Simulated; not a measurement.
# NiI3 (ReO3 type): one cell, many starting occupations (series 2), part 2 of 2

How far apart do the states of NiI3 (ReO3 type) lie when only the starting occupations change? Cell and atoms stay fixed. The cell was built by placing the elements on the sites of a structure type; the runs don't test whether it is the stable form.

DFT PBE without U, plane waves, PAW. Earlier steps stand in the parts before.

## Step 4: Random orbitals: single harmonics, first filling

Input file input.yaml:

```yaml
crystal:
  lattice:
    - [5.63708717, 0.0, 0.0]
    - [0.0, 5.63708717, 0.0]
    - [0.0, 0.0, 5.63708717]
  atoms:
    - { symbol: Ni, position: [0.0, 0.0, 0.0], spin: 3.0 }
    - { symbol: I, position: [0.5, 0.0, 0.0] }
    - { symbol: I, position: [0.0, 0.0, 0.5] }
    - { symbol: I, position: [0.0, 0.5, 0.0] }
basis:
  ecutwfc: 420
  ecutrho_ratio: 4
kpoints:
  mp_grid: { grid: [4, 4, 4] }
hamiltonian:
  xc: pbe
  hubbard:
    sites:
      - { site: 0, l: d, u_eff: 0.0, starting_ns: [{ spin: up, occupation_matrix: s0up }, { spin: down, occupation_matrix: s0down }] }
    occupation_matrices:
      s0up:
        matrix:
          - [0.97, 0.0, 0.0, 0.0, 0.0]
          - [0.0, 0.97, 0.0, 0.0, 0.0]
          - [0.0, 0.0, 0.97, 0.0, 0.0]
          - [0.0, 0.0, 0.0, 0.97, 0.0]
          - [0.0, 0.0, 0.0, 0.0, 0.97]
      s0down:
        matrix:
          - [0.97, 0.0, 0.0, 0.0, 0.0]
          - [0.0, 0.02, 0.0, 0.0, 0.0]
          - [0.0, 0.0, 0.02, 0.0, 0.0]
          - [0.0, 0.0, 0.0, 0.02, 0.0]
          - [0.0, 0.0, 0.0, 0.0, 0.97]
    ns_hold: { iters: 12 }
scf:
  occupations: { method: gaussian, width: 0.05 }
  lower_state_search: "off"
  max_iter: 150
output:
  forces: true
  stress: true
  eigenvalues: true
  populations: true
  hubbard: { sites: [{ site: 0, l: d }] }
magnetization:
  spin_polarized: true
```

The typed matrices put 0.97 on the chosen orbitals and 0.02 on the others, and are held for 12 cycles.

Started as:

```bash
> dft run input.yaml --threads 2 --pin off --max-ram 3072MiB --backend cpu --events-out ev --progress --plain --runs-dir out
```

The log of the run, shortened:

```text
Warning: crystal.symmetry: narrowed to the stabiliser of the occupation matrices — unitary ops 48 → 16; lowered by the specified shell (site 0, l: d); largest admitted image defect 8.9e-16, smallest excluded 9.5e-1 — at a splitting's scale: the group the occupation matrices' own texture admits
Warning: RAYON_NUM_THREADS=2 ignored (pool sized by the plan → 2); use --threads N
Ni: projections on atomic orbitals take those of the free atom [Ne] 3s2 3p6 3d8 4s2, of charge +0.00 (hamiltonian.pseudopotentials.projection_atoms); the dataset's partial waves leave at most 1.6e-6 of an orbital's norm unspanned inside its sphere
I: projections on atomic orbitals take those of the free atom [Kr] 4d10 5s2 5p5, of charge +0.00 (hamiltonian.pseudopotentials.projection_atoms); the dataset's partial waves leave at most 9.4e-6 of an orbital's norm unspanned inside its sphere
[...]
Pseudopotentials: kind: paw
Pseudopotential: Ni, paw, valence charge 18, recommended cutoff 420 eV (normal), Ni.paw
Pseudopotential: I, paw, valence charge 17, recommended cutoff 420 eV (normal), I.paw
Functional definition: PBE
[...]
Crystal: 4 atoms, lattice volume = 179.128 Å³
[...]
WARN: the starting moments were not kept: the SCF closed with an absolute magnetisation of 2.5e-5 μB, where they sum to 3 μB in size (1 site). That is at most 0.1 of that sum. Measured as dr2_m measures the in/out step, that magnetisation stands 4.5e-11 eV from none, at or under the [...]
--- Stress (GPa, compression-positive) ---
       -3.386432       0.000000       0.000000
        0.000000      -3.386432       0.000000
        0.000000       0.000000      -3.386437
  P = ⅓ Tr σ = -3.3864 GPa (-33.864 kbar)
--- Band table (eV; the first three rows and the last of 36) ---
[...]
Occupation matrices written to <dir>
--- Löwdin populations: 4 sites ---
  site symbol       q [e]    m [muB]
     0     Ni     17.4512     0.0000
     1      I     17.1177    -0.0000
     2      I     17.1177    -0.0000
     3      I     17.1177    -0.0000
  spilling = 0.002838 (of n_electrons = 69.000000)
--- Occupation matrices: 1 shell (run DFT+U table (all-electron-ortho-atomic); ε = 2.00e-2, provisional) ---
  Ni0 d_3D: site group Oh (m-3m)
  Ni0 d_3D up     Tr n = 4.4056  λ = 0.717 0.717 0.990 0.990 0.990  [2× z2 0.50 (Eg 1.00) Eg(1.00) | 3× xz 0.33 (T2g 1.00) T2g(1.00)]
  Ni0 d_3D dn     Tr n = 4.4056  λ = 0.717 0.717 0.990 0.990 0.990  [2× z2 0.50 (Eg 1.00) Eg(1.00) | 3× xz 0.33 (T2g 1.00) T2g(1.00)]
  specified occupation → Ni0 d_3D up: matrix, ‖Δ‖_F = 0.3590, Tr Δ = +0.4444, displaced = 0.2830, d_λ = 0.3590; orbital distance = 0.0000
  specified occupation → Ni0 d_3D dn: matrix, ‖Δ‖_F = 1.5600, Tr Δ = -2.4056, displaced = 1.4554, d_λ = 1.3838; orbital distance = 1.4142
  Tr n, λ and their labels are of the run-group-symmetrised matrices; stabiliser: 96 of 96 elements of G0×{1,Θ} (closed), max defect 4.0e-6 at τ = 4.2e-3
```

Wall time 47 s (2 threads of AMD EPYC 7R43 (Zen 3), shared host); peak memory 0.68 GiB.

Result: no gap, pressure -3.4 GPa, no moment over 0.05 μB in any sphere, largest force component 0.00 eV/Å, 16 symmetry operations imposed. The program reports that the typed filling wasn't kept.

The shells' filling, with natural orbitals sorted by occupation:

```csv
shell,channel,electrons,over 0.8,0.2 to 0.8,under 0.2
Ni 3d (atom 1),up,4.41,3,2,0
Ni 3d (atom 1),down,4.41,3,2,0
```

## Step 5: Random orbitals: fully mixed, one electron fewer

Edit input.yaml of step 4 so:

```diff
@@ -6,3 +6,3 @@
   atoms:
-    - { symbol: Ni, position: [0.0, 0.0, 0.0], spin: 3.0 }
+    - { symbol: Ni, position: [0.0, 0.0, 0.0], spin: 4.0 }
     - { symbol: I, position: [0.5, 0.0, 0.0] }
@@ -30,8 +30,8 @@
         matrix:
-          - [0.97, 0.0, 0.0, 0.0, 0.0]
-          - [0.0, 0.02, 0.0, 0.0, 0.0]
-          - [0.0, 0.0, 0.02, 0.0, 0.0]
-          - [0.0, 0.0, 0.0, 0.02, 0.0]
-          - [0.0, 0.0, 0.0, 0.0, 0.97]
-    ns_hold: { iters: 12 }
+          - [0.07447, 0.00908, -0.12936, 0.17703, -0.02497]
+          - [0.00908, 0.02151, -0.02156, 0.0295, -0.00416]
+          - [-0.12936, -0.02156, 0.32724, -0.42044, 0.05929]
+          - [0.17703, 0.0295, -0.42044, 0.59533, -0.08114]
+          - [-0.02497, -0.00416, 0.05929, -0.08114, 0.03144]
+    ns_hold: until_converged
 scf:
```

The typed matrices put 0.97 on the chosen orbitals and 0.02 on the others, and are held until the SCF converges, then released.

Started as:

```bash
> dft run input.yaml --threads 2 --pin off --max-ram 3072MiB --backend cpu --events-out ev --progress --plain --runs-dir out
```

The log of the run, shortened:

```text
Warning: crystal.symmetry: narrowed to the stabiliser of the occupation matrices — unitary ops 48 → 2; lowered by the specified shell (site 0, l: d); largest admitted image defect 4.4e-16, smallest excluded 1.6e-1 — at a splitting's scale: the group the occupation matrices' own texture admits
Warning: RAYON_NUM_THREADS=2 ignored (pool sized by the plan → 2); use --threads N
Ni: projections on atomic orbitals take those of the free atom [Ne] 3s2 3p6 3d8 4s2, of charge +0.00 (hamiltonian.pseudopotentials.projection_atoms); the dataset's partial waves leave at most 1.6e-6 of an orbital's norm unspanned inside its sphere
I: projections on atomic orbitals take those of the free atom [Kr] 4d10 5s2 5p5, of charge +0.00 (hamiltonian.pseudopotentials.projection_atoms); the dataset's partial waves leave at most 9.4e-6 of an orbital's norm unspanned inside its sphere
[...]
[... 4 set-up lines as earlier in the session ...]
[...]
Crystal: 4 atoms, lattice volume = 179.128 Å³
[...]
WARN: the starting moments were not kept: the SCF closed with an absolute magnetisation of 2.7e-5 μB, where they sum to 4 μB in size (1 site). That is at most 0.1 of that sum. Measured as dr2_m measures the in/out step, that magnetisation stands 1.4e-10 eV from none, at or under the [...]
--- Stress (GPa, compression-positive) ---
       -3.386455      -0.000000       0.000000
       -0.000000      -3.386427       0.000002
        0.000000       0.000002      -3.386410
  P = ⅓ Tr σ = -3.3864 GPa (-33.864 kbar)
--- Band table (eV; the first three rows and the last of 72) ---
[...]
Occupation matrices written to <dir>
--- Löwdin populations: 4 sites ---
  site symbol       q [e]    m [muB]
     0     Ni     17.4512    -0.0000
     1      I     17.1177     0.0000
     2      I     17.1177     0.0000
     3      I     17.1177     0.0000
  spilling = 0.002838 (of n_electrons = 69.000000)
--- Occupation matrices: 1 shell (run DFT+U table (all-electron-ortho-atomic); ε = 2.00e-2, provisional) ---
  Ni0 d_3D: site group Oh (m-3m)
  Ni0 d_3D up     Tr n = 4.4056  λ = 0.717 0.717 0.990 0.990 0.990  [2× z2 0.50 (Eg 1.00) Eg(1.00) | 3× xz 0.33 (T2g 1.00) T2g(1.00)]
  Ni0 d_3D dn     Tr n = 4.4056  λ = 0.717 0.717 0.990 0.990 0.990  [2× z2 0.50 (Eg 1.00) Eg(1.00) | 3× xz 0.33 (T2g 1.00) T2g(1.00)]
  specified occupation → Ni0 d_3D up: matrix, ‖Δ‖_F = 0.3590, Tr Δ = +0.4444, displaced = 0.2830, d_λ = 0.3590; orbital distance = 0.0000
  specified occupation → Ni0 d_3D dn: matrix, ‖Δ‖_F = 1.7888, Tr Δ = -3.3556, displaced = 1.8542, d_λ = 1.6900; orbital distance = 1.0529
  Tr n, λ and their labels are of the run-group-symmetrised matrices; stabiliser: 96 of 96 elements of G0×{1,Θ} (closed), max defect 1.2e-5 at τ = 4.2e-3
```

Run time: 2.1 min. Hardware: 2 threads of AMD EPYC 7R43 (Zen 3), shared host; peak memory 0.85 GiB.

End state: no gap, pressure -3.4 GPa, no moment over 0.05 μB in any sphere, largest force component 0.00 eV/Å, 2 symmetry operations imposed. The program reports that the typed filling wasn't kept.

The shells' filling, with natural orbitals sorted by occupation:

| shell | channel | electrons | over 0.8 | 0.2 to 0.8 | under 0.2 |
| --- | --- | --- | --- | --- | --- |
| Ni 3d (atom 1) | up | 4.41 | 3 | 2 | 0 |
| Ni 3d (atom 1) | down | 4.41 | 3 | 2 | 0 |

## Step 6: Random orbitals: drawn by pairs, second filling

Input file input.yaml:

```yaml
crystal:
  lattice:
    - [5.63708717, 0.0, 0.0]
    - [0.0, 5.63708717, 0.0]
    - [0.0, 0.0, 5.63708717]
  atoms:
    - { symbol: Ni, position: [0.0, 0.0, 0.0], spin: 1.0 }
    - { symbol: I, position: [0.5, 0.0, 0.0] }
    - { symbol: I, position: [0.0, 0.0, 0.5] }
    - { symbol: I, position: [0.0, 0.5, 0.0] }
basis:
  ecutwfc: 420
  ecutrho_ratio: 4
kpoints:
  mp_grid: { grid: [4, 4, 4] }
hamiltonian:
  xc: pbe
  hubbard:
    sites:
      - { site: 0, l: d, u_eff: 0.0, starting_ns: [{ spin: up, occupation_matrix: s0up }, { spin: down, occupation_matrix: s0down }] }
    occupation_matrices:
      s0up:
        matrix:
          - [0.25587, 0.0, 0.0, 0.0, 0.41042]
          - [0.0, 0.97, 0.0, 0.0, 0.0]
          - [0.0, 0.0, 0.97, 0.0, 0.0]
          - [0.0, 0.0, 0.0, 0.97, 0.0]
          - [0.41042, 0.0, 0.0, 0.0, 0.73413]
      s0down:
        matrix:
          - [0.73413, 0.0, 0.0, -0.41042, 0.0]
          - [0.0, 0.02, 0.0, 0.0, 0.0]
          - [0.0, 0.0, 0.97, 0.0, 0.0]
          - [-0.41042, 0.0, 0.0, 0.25587, 0.0]
          - [0.0, 0.0, 0.0, 0.0, 0.97]
    ns_hold: { iters: 12 }
scf:
  occupations: { method: gaussian, width: 0.05 }
  lower_state_search: "off"
  max_iter: 150
output:
  forces: true
  stress: true
  eigenvalues: true
  populations: true
  hubbard: { sites: [{ site: 0, l: d }] }
magnetization:
  spin_polarized: true
```

The typed matrices put 0.97 on the chosen orbitals and 0.02 on the others, and are held for 12 cycles.

Started as:

```bash
> dft run input.yaml --threads 2 --pin off --max-ram 3072MiB --backend cpu --events-out ev --progress --plain --runs-dir out
```

The log of the run, shortened:

```text
Warning: crystal.symmetry: narrowed to the stabiliser of the occupation matrices — unitary ops 48 → 4; lowered by the specified shell (site 0, l: d); largest admitted image defect 4.4e-16, smallest excluded 5.4e-1 — at a splitting's scale: the group the occupation matrices' own texture admits
Warning: RAYON_NUM_THREADS=2 ignored (pool sized by the plan → 2); use --threads N
Ni: projections on atomic orbitals take those of the free atom [Ne] 3s2 3p6 3d8 4s2, of charge +0.00 (hamiltonian.pseudopotentials.projection_atoms); the dataset's partial waves leave at most 1.6e-6 of an orbital's norm unspanned inside its sphere
I: projections on atomic orbitals take those of the free atom [Kr] 4d10 5s2 5p5, of charge +0.00 (hamiltonian.pseudopotentials.projection_atoms); the dataset's partial waves leave at most 9.4e-6 of an orbital's norm unspanned inside its sphere
[...]
[... 4 set-up lines as earlier in the session ...]
[...]
Crystal: 4 atoms, lattice volume = 179.128 Å³
Basis set: ecut = 420 eV, 3431 PW (Γ), exchange–correlation on 80×80×80 points (8 copies of the dense FFT grid, shifted against one another)
[...]
WARN: the starting moments were not kept: the SCF closed with an absolute magnetisation of 8.9e-6 μB, where they sum to 1 μB in size (1 site). That is at most 0.1 of that sum. Measured as dr2_m measures the in/out step, that magnetisation stands 3.6e-11 eV from none, at or under the [...]
WARN: hamiltonian.hubbard: on 2 of 2 specified blocks the occupation matrix of this SCF's result fails the test of the specified filling. At site 0 ↑ (sites count from 0 in the list of atoms of the cell that this SCF solves) the least filled combination of the orbitals specified full has [...]
  atom   3  I      0.00000000     0.00000000     0.00000000
  atom   4  I      0.00000000     0.00000000     0.00000000
[...]
--- Stress (GPa, compression-positive) ---
       -3.386420      -0.000000       0.000000
       -0.000000      -3.386445       0.000000
        0.000000       0.000000      -3.386449
  P = ⅓ Tr σ = -3.3864 GPa (-33.864 kbar)
--- Band table (eV; the first three rows and the last of 60) ---
[...]
Occupation matrices written to <dir>
--- Löwdin populations: 4 sites ---
  site symbol       q [e]    m [muB]
     0     Ni     17.4512    -0.0000
     1      I     17.1177     0.0000
     2      I     17.1177     0.0000
     3      I     17.1177     0.0000
  spilling = 0.002838 (of n_electrons = 69.000000)
--- Occupation matrices: 1 shell (run DFT+U table (all-electron-ortho-atomic); ε = 2.00e-2, provisional) ---
  Ni0 d_3D: site group Oh (m-3m)
  Ni0 d_3D up     Tr n = 4.4056  λ = 0.717 0.717 0.990 0.990 0.990  [2× z2 0.50 (Eg 1.00) Eg(1.00) | 3× xz 0.33 (T2g 1.00) T2g(1.00)]
  Ni0 d_3D dn     Tr n = 4.4056  λ = 0.717 0.717 0.990 0.990 0.990  [2× z2 0.50 (Eg 1.00) Eg(1.00) | 3× xz 0.33 (T2g 1.00) T2g(1.00)]
  specified occupation → Ni0 d_3D up: matrix, ‖Δ‖_F = 0.8247, Tr Δ = -0.5056, displaced = 0.5697, d_λ = 0.7426; orbital distance = 0.8650
  specified occupation → Ni0 d_3D dn: matrix, ‖Δ‖_F = 1.2217, Tr Δ = -1.4556, displaced = 0.9804, d_λ = 0.9869; orbital distance = 1.4142
  Tr n, λ and their labels are of the run-group-symmetrised matrices; stabiliser: 96 of 96 elements of G0×{1,Θ} (closed), max defect 6.7e-6 at τ = 4.2e-3
```

Wall time 52 s (2 threads of AMD EPYC 7R43 (Zen 3), shared host); peak memory 0.8 GiB.

It ends with no gap, pressure -3.4 GPa, no moment over 0.05 μB in any sphere, largest force component 0.00 eV/Å, 4 symmetry operations imposed. The program reports that the typed filling wasn't kept.

The shells' filling, with natural orbitals sorted by occupation:

```
         shell  channel  electrons  over 0.8  0.2 to 0.8  under 0.2
Ni 3d (atom 1)       up       4.41         3           2          0
Ni 3d (atom 1)     down       4.41         3           2          0
```

## Step 7: Results

What follows sums up all 2 parts.

Energies count from the lowest free state and have the smearing extrapolated to zero.

| start | energy (meV/atom) | gap (eV) | pressure (GPa) | largest moment (μB) | SCF cycles | time |
| --- | --- | --- | --- | --- | --- | --- |
| from atoms, default search (earlier series) | 0.0 | metal | -3.4 | 0.00 | 14 | 7.8 s |
| random orbitals: single harmonics, first filling | 0.0 | metal | -3.4 | 0.00 | 41 | 47 s |
| random orbitals: single harmonics, second filling | 0.0 | metal | -3.4 | 0.00 | 30 | 39 s |
| random orbitals: drawn by pairs, second filling | 0.0 | metal | -3.4 | 0.00 | 40 | 52 s |
| random orbitals: fully mixed, one electron fewer | 0.0 | metal | -3.4 | 0.00 | 81 | 2.1 min |
| random orbitals: fully mixed, first filling | 0.0 | metal | -3.4 | 0.00 | 46 | 95 s |

The 6 free runs end within about 1 meV/atom of each other. The run with the program's default settings reaches the lowest one found. The lowest state found need not be the ground state, and the geometry wasn't relaxed for any of them.
